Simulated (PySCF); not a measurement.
Molecule: CSiF3H3, in a box.

```xyz
8
Lattice="13.0000 0.0000 0.0000 0.0000 12.0000 0.0000 0.0000 0.0000 13.0000" Properties=species:S:1:pos:R:3 pbc="T T T"
C     5.5559    5.6229    7.2542
Si    7.0640    5.9471    6.2737
F     8.3346    5.2584    6.9093
F     6.9306    5.4026    4.7977
F     7.3752    7.4916    6.1723
H     5.3590    4.5504    7.3097
H     5.6709    6.0055    8.2703
H     4.6914    6.1093    6.7980
```

Base run:

* Program: PySCF 2.14.0
* Functional: B3PW91
* Potentials or basis: def2-svp (all-electron)
* k mesh: 1 × 1 × 1
* Occupations: fixed
* Spin: no spin polarisation

Its results: gap between the frontier levels 11.38 eV.

After a change of settings the same cell gave: gap between the frontier levels 11.75 eV. Which change was it?
A. functional from B3PW91 to M06-2X; dispersion from none to D3
B. functional from B3PW91 to PBEsol0
C. functional from B3PW91 to N12; dispersion from none to D3

B.

Caveats: this is a molecule in a periodic box at the Γ point, so its band gap is the HOMO-LUMO gap; the basis of atomic orbitals isn't converged, which shifts pressures, moduli and gaps.

Runs at the PBE level aren't shown here.

Timing: 4 timed runs behind this (inputs of 8 atoms) took 12 to 15 s of wall time each, on 2 threads of Intel Xeon at 2.7 GHz. The hosts were shared with other jobs, which can slow a run.
